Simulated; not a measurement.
# MnAu: a line through a two-coordinate scan

Program: an electronic-structure code. Level of theory: DFT PBE, scalar-relativistic, plane waves, PAW. These are calculated values, not measurements.

## Step 1: The system as given

The structure is tetragonal, space group P4/mmm (No. 123). The conventional cell has a = 3.206 Å, b = 3.206 Å, c = 3.236 Å, α = 90.00°, β = 90.00°, γ = 90.00°. Mn (site symmetry 4/mmm) has 8 Au at 2.78 Å as nearest neighbours. Au (site symmetry 4/mmm) is surrounded by 8 Mn at 2.78 Å.

As a file:

```cif
data_structure
_symmetry_space_group_name_H-M 'P4/mmm'
_symmetry_Int_Tables_number 123
_cell_length_a 3.2056
_cell_length_b 3.2056
_cell_length_c 3.2360
_cell_angle_alpha 90.000
_cell_angle_beta 90.000
_cell_angle_gamma 90.000
_cell_volume 33.25
loop_
_atom_site_label
_atom_site_type_symbol
_atom_site_symmetry_multiplicity
_atom_site_Wyckoff_symbol
_atom_site_fract_x
_atom_site_fract_y
_atom_site_fract_z
_atom_site_occupancy
Mn1 Mn 1 d 0.50000 0.50000 0.50000 1
Au1 Au 1 a 0.00000 0.00000 0.00000 1
```

It goes back to a database entry, which need not be the stable form.

This cell was relaxed beforehand with the same method: volume 16.63 Å³/atom, gap on the mesh none (metal), site moments up to 3.9 μB.

## Step 2: The scan

The energy is mapped over volume and a fixed ferromagnetic moment.

- volume per atom: 5 values from 14.63 to 18.62 Å³
- total spin moment of the cell, held fixed: 7 values from 0.00 to 3.50 μB

Nothing else is relaxed (shape and fractional coordinates fixed). Points are written as (first, second).

## Step 3: Point (14.63 Å³, 3.50 μB)

input.yaml reads:

```yaml
crystal:
  lattice:
    - [3.0718720324, 0.0, 0.0]
    - [0.0, 3.0718720324, 0.0]
    - [0.0, 0.0, 3.1009714376]
  atoms:
    - { symbol: Mn, position: [0.5, 0.5, 0.5], spin: 3.5 }
    - { symbol: Au, position: [0.0, 0.0, 0.0] }
basis:
  ecutwfc: 520.0
kpoints:
  mp_grid: { grid: [16, 16, 16] }
hamiltonian:
  xc: pbe
scf:
  occupations: { method: gaussian, width: 0.15 }
  lower_state_search: "off"
output:
  forces: true
  stress: true
  eigenvalues: true
  populations: true
magnetization:
  spin_polarized: true
  initial_magnetization: 3.5
  spin_locking: { lock_magnetization: hard }
```

Launch:

```sh
$ dft run input.yaml --threads 2 --pin off --max-ram 4096MiB --backend cpu --events-out ev --progress --plain --runs-dir out
```

**Question.** How long does this run take on 2 threads of Intel Xeon Platinum 8375C at 2.90GHz (Ice Lake), shared host, and how much memory does it need?

About 22 s, with a peak of 0.8 GiB.
